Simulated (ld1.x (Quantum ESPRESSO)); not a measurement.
# Selenium: generating and testing a TM potential, part 2 of 2

Task: generate the file, and judge it by its errors in other configurations, its logarithmic derivatives, its ghosts and its cutoff.

ld1.x (Quantum ESPRESSO) 7.5; PBEsol, scalar-relativistic. Earlier steps stand in the parts before.

## Step 3: Configuration tests

Input file Se.test.in:

```
 &input
   title='Se', zed=34., rel=1, dft='PBESOL', iswitch=2,
   config='[Ar] 3d10 4s2 4p4 4f-2'
 /
 &test
   file_pseudo='Se.UPF', nconf=8,
   configts(1)='3d10 4s2 4p4',
   configts(2)='3d10 4s2 4p3',
   configts(3)='3d10 4s2 4p2',
   configts(4)='3d10 4s2 4p1',
   configts(5)='3d10 4s1 4p5',
   configts(6)='3d9 4s2 4p5',
   configts(7)='3d9 4s2 4p4',
   configts(8)='3d10 4s2 4p4.3'
 /
```

Command:

```
$ ld1.x < Se.test.in > Se.test.out
```

Se.test.out, the pseudopotential blocks, each with the warnings that came before it:

```text
     Warning: convergence not achieved
     ---------------------- Testing the pseudopotential ----------------------

     Se
     scalar relativistic calculation

     atomic number is 34.00   valence charge is 16.00
     dft =PBESOL   lsd =0 sic =0 latt =0  beta=0.20 tr2=1.0E-14
     mesh =1211 r(mesh) =  99.34906 xmin = -7.00 dx = 0.01250

     n l     nl             e AE (Ry)        e PS (Ry)    De AE-PS (Ry)
     3 2     3D   1(10.00)       -3.90422       -3.90427        0.00004
     1 0     4S   1( 2.00)       -1.27091       -1.27092        0.00001
     2 1     4P   1( 4.00)       -0.47848       -0.47849        0.00000

     eps = 6.2E-12  iter =201

     Etot =   -4856.606378 Ry,   -2428.303189 Ha,  -66077.495998 eV
     Etotps =  -256.945234 Ry,    -128.472617 Ha,   -3495.918001 eV

     Ekin =     318.106772 Ry,     159.053386 Ha,    4328.063124 eV
     Encl =    -541.979481 Ry,    -270.989740 Ha,   -7374.006497 eV
     Ehrt =     221.947649 Ry,     110.973825 Ha,    3019.751606 eV
     Ecxc =     -27.574798 Ry,     -13.787399 Ha,    -375.174243 eV
     Epseu=    -227.445376 Ry,    -113.722688 Ha,   -3094.551992 eV

     ---------------------- End of pseudopotential test ----------------------

     Warning: convergence not achieved
     ---------------------- Testing the pseudopotential ----------------------

     Se
     scalar relativistic calculation

     atomic number is 34.00   valence charge is 16.00
     dft =PBESOL   lsd =0 sic =0 latt =0  beta=0.20 tr2=1.0E-14
     mesh =1211 r(mesh) =  99.34906 xmin = -7.00 dx = 0.01250

     n l     nl             e AE (Ry)        e PS (Ry)    De AE-PS (Ry)
     3 2     3D   1(10.00)       -4.67523       -4.66647       -0.00876  !
     1 0     4S   1( 2.00)       -1.97535       -1.97436       -0.00099
     2 1     4P   1( 3.00)       -1.13318       -1.13266       -0.00052

     eps = 7.4E-12  iter =201

     Etot =   -4855.808946 Ry,   -2427.904473 Ha,  -66066.646386 eV
     Etotps =  -256.147892 Ry,    -128.073946 Ha,   -3485.069615 eV
     dEtot_ae =       0.797432 Ry
     dEtot_ps =       0.797342 Ry,   Delta E=       0.000090 Ry

     Ekin =     317.710180 Ry,     158.855090 Ha,    4322.667211 eV
     Encl =    -529.744811 Ry,    -264.872405 Ha,   -7207.545331 eV
     Ehrt =     210.458996 Ry,     105.229498 Ha,    2863.440508 eV
     Ecxc =     -27.005411 Ry,     -13.502706 Ha,    -367.427337 eV
     Epseu=    -227.566846 Ry,    -113.783423 Ha,   -3096.204666 eV

     ---------------------- End of pseudopotential test ----------------------

     Warning: convergence not achieved
     Warning: n=3, l=2 expected 0 nodes, found 1
     ---------------------- Testing the pseudopotential ----------------------

     Se
     scalar relativistic calculation

     atomic number is 34.00   valence charge is 16.00
     dft =PBESOL   lsd =0 sic =0 latt =0  beta=0.20 tr2=1.0E-14
     mesh =1211 r(mesh) =  99.34906 xmin = -7.00 dx = 0.01250

     n l     nl             e AE (Ry)        e PS (Ry)    De AE-PS (Ry)
     3 2     3D   1(10.00)       -5.57281       -5.54937       -0.02343  !
     1 0     4S   1( 2.00)       -2.76859       -2.76592       -0.00267
     2 1     4P   1( 2.00)       -1.87353       -1.87200       -0.00152

     eps = 6.4E-12  iter =201

     Etot =   -4854.311980 Ry,   -2427.155990 Ha,  -66046.279128 eV
     Etotps =  -254.651680 Ry,    -127.325840 Ha,   -3464.712607 eV
     dEtot_ae =       2.294398 Ry
     dEtot_ps =       2.293554 Ry,   Delta E=       0.000843 Ry

     Ekin =     317.157318 Ry,     158.578659 Ha,    4315.145144 eV
     Encl =    -515.521315 Ry,    -257.760658 Ha,   -7014.024811 eV
     Ehrt =     198.000160 Ry,      99.000080 Ha,    2693.929413 eV
     Ecxc =     -26.355941 Ry,     -13.177971 Ha,    -358.590848 eV
     Epseu=    -227.931902 Ry,    -113.965951 Ha,   -3101.171505 eV

     ---------------------- End of pseudopotential test ----------------------

     Warning: convergence not achieved
     ---------------------- Testing the pseudopotential ----------------------

     Se
     scalar relativistic calculation

     atomic number is 34.00   valence charge is 16.00
     dft =PBESOL   lsd =0 sic =0 latt =0  beta=0.20 tr2=1.0E-14
     mesh =1211 r(mesh) =  99.34906 xmin = -7.00 dx = 0.01250

     n l     nl             e AE (Ry)        e PS (Ry)    De AE-PS (Ry)
     3 2     3D   1(10.00)       -6.57481       -6.53075       -0.04406  !
     1 0     4S   1( 2.00)       -3.62854       -3.62370       -0.00484
     2 1     4P   1( 1.00)       -2.67908       -2.67617       -0.00291

     eps = 4.2E-12  iter =201

     Etot =   -4852.040763 Ry,   -2426.020381 Ha,  -66015.377641 eV
     Etotps =  -252.382297 Ry,    -126.191149 Ha,   -3433.836088 eV
     dEtot_ae =       4.565615 Ry
     dEtot_ps =       4.562936 Ry,   Delta E=       0.002679 Ry

     Ekin =     316.483504 Ry,     158.241752 Ha,    4305.977435 eV
     Encl =    -499.649821 Ry,    -249.824910 Ha,   -6798.082131 eV
     Ehrt =     185.049349 Ry,      92.524675 Ha,    2517.724659 eV
     Ecxc =     -25.663974 Ry,     -12.831987 Ha,    -349.176149 eV
     Epseu=    -228.601356 Ry,    -114.300678 Ha,   -3110.279903 eV

     ---------------------- End of pseudopotential test ----------------------

     Warning: convergence not achieved
     ---------------------- Testing the pseudopotential ----------------------

     Se
     scalar relativistic calculation

     atomic number is 34.00   valence charge is 16.00
     dft =PBESOL   lsd =0 sic =0 latt =0  beta=0.20 tr2=1.0E-14
     mesh =1211 r(mesh) =  99.34906 xmin = -7.00 dx = 0.01250

     n l     nl             e AE (Ry)        e PS (Ry)    De AE-PS (Ry)
     3 2     3D   1(10.00)       -4.02104       -4.02038       -0.00066
     1 0     4S   1( 1.00)       -1.33172       -1.33121       -0.00050
     2 1     4P   1( 5.00)       -0.52374       -0.52337       -0.00036

     eps = 3.5E-12  iter =201

     Etot =   -4855.806121 Ry,   -2427.903061 Ha,  -66066.607952 eV
     Etotps =  -256.145000 Ry,    -128.072500 Ha,   -3485.030261 eV
     dEtot_ae =       0.800257 Ry
     dEtot_ps =       0.800234 Ry,   Delta E=       0.000022 Ry

     Ekin =     319.095526 Ry,     159.547763 Ha,    4341.515800 eV
     Encl =    -539.976164 Ry,    -269.988082 Ha,   -7346.749978 eV
     Ehrt =     220.461016 Ry,     110.230508 Ha,    2999.524924 eV
     Ecxc =     -27.478436 Ry,     -13.739218 Ha,    -373.863169 eV
     Epseu=    -228.246941 Ry,    -114.123471 Ha,   -3105.457838 eV

     ---------------------- End of pseudopotential test ----------------------

     Warning: convergence not achieved
     ---------------------- Testing the pseudopotential ----------------------

     Se
     scalar relativistic calculation

     atomic number is 34.00   valence charge is 16.00
     dft =PBESOL   lsd =0 sic =0 latt =0  beta=0.20 tr2=1.0E-14
     mesh =1211 r(mesh) =  99.34906 xmin = -7.00 dx = 0.01250

     n l     nl             e AE (Ry)        e PS (Ry)    De AE-PS (Ry)
     3 2     3D   1( 9.00)       -4.75091       -4.79164        0.04073  !
     1 0     4S   1( 2.00)       -1.43493       -1.43030       -0.00463
     2 1     4P   1( 5.00)       -0.57243       -0.56404       -0.00839  !

     eps = 3.0E-12  iter =201

     Etot =   -4852.808566 Ry,   -2426.404283 Ha,  -66025.824135 eV
     Etotps =  -253.118379 Ry,    -126.559189 Ha,   -3443.850982 eV
     dEtot_ae =       3.797812 Ry
     dEtot_ps =       3.826855 Ry,   Delta E=      -0.029044 Ry

     Ekin =     300.352602 Ry,     150.176301 Ha,    4086.505332 eV
     Encl =    -527.921694 Ry,    -263.960847 Ha,   -7182.740566 eV
     Ehrt =     212.459789 Ry,     106.229894 Ha,    2890.662684 eV
     Ecxc =     -26.459264 Ry,     -13.229632 Ha,    -359.996631 eV
     Epseu=    -211.549810 Ry,    -105.774905 Ha,   -2878.281801 eV

     ---------------------- End of pseudopotential test ----------------------

     Warning: convergence not achieved
     ---------------------- Testing the pseudopotential ----------------------

     Se
     scalar relativistic calculation

     atomic number is 34.00   valence charge is 16.00
     dft =PBESOL   lsd =0 sic =0 latt =0  beta=0.20 tr2=1.0E-14
     mesh =1211 r(mesh) =  99.34906 xmin = -7.00 dx = 0.01250

     n l     nl             e AE (Ry)        e PS (Ry)    De AE-PS (Ry)
     3 2     3D   1( 9.00)       -5.56116       -5.57961        0.01846  !
     1 0     4S   1( 2.00)       -2.17689       -2.16605       -0.01084  !
     2 1     4P   1( 4.00)       -1.26855       -1.25343       -0.01512  !

     eps = 3.7E-12  iter =201

     Etot =   -4851.896025 Ry,   -2425.948012 Ha,  -66013.408376 eV
     Etotps =  -252.217374 Ry,    -126.108687 Ha,   -3431.592189 eV
     dEtot_ae =       4.710353 Ry
     dEtot_ps =       4.727860 Ry,   Delta E=      -0.017507 Ry

     Ekin =     299.842734 Ry,     149.921367 Ha,    4079.568230 eV
     Encl =    -515.271073 Ry,    -257.635536 Ha,   -7010.620089 eV
     Ehrt =     200.610159 Ry,     100.305080 Ha,    2729.440265 eV
     Ecxc =     -25.844828 Ry,     -12.922414 Ha,    -351.636803 eV
     Epseu=    -211.554367 Ry,    -105.777183 Ha,   -2878.343792 eV

     ---------------------- End of pseudopotential test ----------------------

     Warning: convergence not achieved
     ---------------------- Testing the pseudopotential ----------------------

     Se
     scalar relativistic calculation

     atomic number is 34.00   valence charge is 16.00
     dft =PBESOL   lsd =0 sic =0 latt =0  beta=0.20 tr2=1.0E-14
     mesh =1211 r(mesh) =  99.34906 xmin = -7.00 dx = 0.01250

     n l     nl             e AE (Ry)        e PS (Ry)    De AE-PS (Ry)
     3 2     3D   1(10.00)       -3.70330       -3.70488        0.00158
     1 0     4S   1( 2.00)       -1.08238       -1.08255        0.00017
     2 1     4P   1( 4.30)       -0.30363       -0.30369        0.00007

     eps = 4.5E-12  iter =201

     Etot =   -4856.723386 Ry,   -2428.361693 Ha,  -66079.087967 eV
     Etotps =  -257.062271 Ry,    -128.531135 Ha,   -3497.510370 eV
     dEtot_ae =      -0.117008 Ry
     dEtot_ps =      -0.117037 Ry,   Delta E=       0.000029 Ry

     Ekin =     318.188331 Ry,     159.094166 Ha,    4329.172791 eV
     Encl =    -545.172619 Ry,    -272.586310 Ha,   -7417.451357 eV
     Ehrt =     225.089462 Ry,     112.544731 Ha,    3062.498145 eV
     Ecxc =     -27.722163 Ry,     -13.861081 Ha,    -377.179242 eV
     Epseu=    -227.445282 Ry,    -113.722641 Ha,   -3094.550706 eV

     ---------------------- End of pseudopotential test ----------------------
```

Energies count from the reference configuration 3d10 4s2 4p4; the error is all-electron less pseudo. A star marks tests that logged a warning.

```csv
valence configuration,charge,ΔE all-electron (eV),error AE − PS (meV)
3d10 4s2 4p3 *,+1,10.850,+1.2
3d10 4s2 4p2 *,+2,31.217,+11
3d10 4s2 4p1 *,+3,62.118,+36
3d10 4s1 4p5 *,0,10.888,+0.3
3d9 4s2 4p5 *,0,51.672,-395
3d9 4s2 4p4 *,+1,64.088,-238
3d10 4s2 4p4.3 *,-0.3,-1.592,+0.4
```

## Step 4: Scattering by logarithmic derivatives

Taken from the files of the generation run. The phase is arctan(r·u′/u) with u = r·R, unwrapped, with energies in Ry. A pole is an energy at which the radial function vanishes at the test radius. The pseudo phase is shifted by a multiple of π to meet the all-electron one at the reference energy. Levels narrower than the energy grid can be missing from the poles. The last column is the largest difference on the grid between −1 and +1 Ry.

```tsv
channel	radius (bohr)	reference (Ry)	poles AE	poles PS	window around the reference with phases within 0.05 rad (Ry)	largest difference near zero (rad)
s	2.00	-1.27	0.90	0.65, 2.66	below 1.0	0.031
p	2.00	-0.48	2.52	2.31	below 3.7	0.006
d	2.00	-3.90	-3.86	-3.86	the whole range	0.010
f	2.00	0.45	none	none	the whole range	0.000
```

Phases (rad) along the scan:

| E (Ry) | s AE | s PS | p AE | p PS |
| --- | --- | --- | --- | --- |
| -6.00 | 1.317 | 1.316 | 1.340 | 1.339 |
| -5.48 | 1.298 | 1.296 | 1.326 | 1.325 |
| -4.96 | 1.272 | 1.271 | 1.309 | 1.307 |
| -4.44 | 1.239 | 1.237 | 1.288 | 1.286 |
| -3.92 | 1.192 | 1.189 | 1.261 | 1.259 |
| -3.40 | 1.119 | 1.116 | 1.226 | 1.223 |
| -2.88 | 0.995 | 0.990 | 1.176 | 1.174 |
| -2.36 | 0.738 | 0.731 | 1.102 | 1.099 |
| -1.84 | 0.108 | 0.102 | 0.979 | 0.976 |
| -1.32 | -0.773 | -0.773 | 0.741 | 0.738 |
| -0.80 | -1.203 | -1.205 | 0.217 | 0.216 |
| -0.28 | -1.389 | -1.397 | -0.585 | -0.585 |
| 0.24 | -1.491 | -1.506 | -1.077 | -1.080 |
| 0.76 | -1.556 | -1.587 | -1.302 | -1.309 |
| 1.28 | -1.605 | -1.683 | -1.423 | -1.432 |
| 1.80 | -1.645 | -2.251 | -1.499 | -1.512 |
| 2.32 | -1.682 | -4.627 | -1.553 | -1.572 |
| 2.84 | -1.718 | -4.739 | -1.596 | -1.622 |
| 3.36 | -1.757 | -4.791 | -1.633 | -1.672 |
| 3.88 | -1.802 | -4.831 | -1.667 | -1.727 |
| 4.40 | -1.859 | -4.869 | -1.701 | -1.803 |
| 4.92 | -1.937 | -4.910 | -1.738 | -1.934 |

## Step 5: Plane-wave convergence, by spherical Bessel functions

A separate test, outside the generator: the pseudo-atom's Hamiltonian at the reference potential is diagonalised in spherical Bessel functions j_l(qr) that vanish at 20 bohr, with q² up to the cutoff.

All-electron valence levels (Ry): 4s -1.2709, 4p -0.4785, 3d -3.9042. The lowest levels of each channel (Ry) by cutoff; the last column sums, over occupied levels, occupation times the distance from the level at 400 Ry. A positive value at high cutoff is not a bound level.

| cutoff (Ry) | s #1 | p #1 | d #1 | f #1 | Σ f·Δε (mRy) |
| --- | --- | --- | --- | --- | --- |
| 8 | -1.1832 | -0.4711 | 0.0660 | 0.1161 | 39905.8 |
| 15 | -1.2505 | -0.4742 | 0.0628 | 0.1161 | 39726.6 |
| 25 | -1.2652 | -0.4785 | 0.0442 | 0.1161 | 39493.6 |
| 40 | -1.2692 | -0.4788 | -0.0395 | 0.1161 | 38647.7 |
| 55 | -1.2711 | -0.4790 | -0.1637 | 0.1161 | 37401.4 |
| 90 | -1.2714 | -0.4790 | -1.0281 | 0.1161 | 28756.7 |
| 120 | -1.2714 | -0.4790 | -2.3108 | 0.1161 | 15929.9 |
| 180 | -1.2714 | -0.4790 | -3.7155 | 0.1161 | 1882.7 |
| 260 | -1.2714 | -0.4790 | -3.9009 | 0.1161 | 28.8 |
| 300 | -1.2714 | -0.4790 | -3.9035 | 0.1161 | 2.8 |
| 400 | -1.2714 | -0.4790 | -3.9038 | 0.1161 | 0.0 |

The sum stays within 10 mRy from 300 Ry and within 1 mRy only somewhere over 300 Ry. The sum leaves out empty levels, which can need more. Ghost test: no level below the all-electron spectrum of its channel (s, p, d, f tested).

## Step 6: What came out

What follows sums up all 2 parts.

```
                                                quantity                                                      value
               cutoffs for 10 and 1 mRy, occupied levels                                     300 Ry and over 300 Ry
                                            bound ghosts                                                 none found
                            largest test error (AE − PS)  -395 meV, for 3d9 4s2 4p5 (one of 8 tests with a warning)
largest phase difference near zero energy, channels read                                                  0.031 rad
```

In words: The worst unpolarised test, 3d9 4s2 4p5, is off by 395 meV on 51.7 eV; by total energies transferability rates as poor. That test lies far up in energy; among those under 40 eV, nearer to bonding, the largest error is 11 meV. By its cutoff, 300 Ry for the looser tolerance, it is very hard. The tighter tolerance needs over 300 Ry, and converged work needs a cutoff nearer that. The slowest occupied level is 3d: taken alone it needs 300 Ry to come within 1 mRy, against 50 Ry for 4s. No bound ghost shows below the valence levels. Of the channels read, s scatters worst near zero energy, by up to 0.03 rad.

Cost: the run behind this needed 3.2 s of wall time on one thread of Arm Neoverse V2. The machine was shared with other jobs.
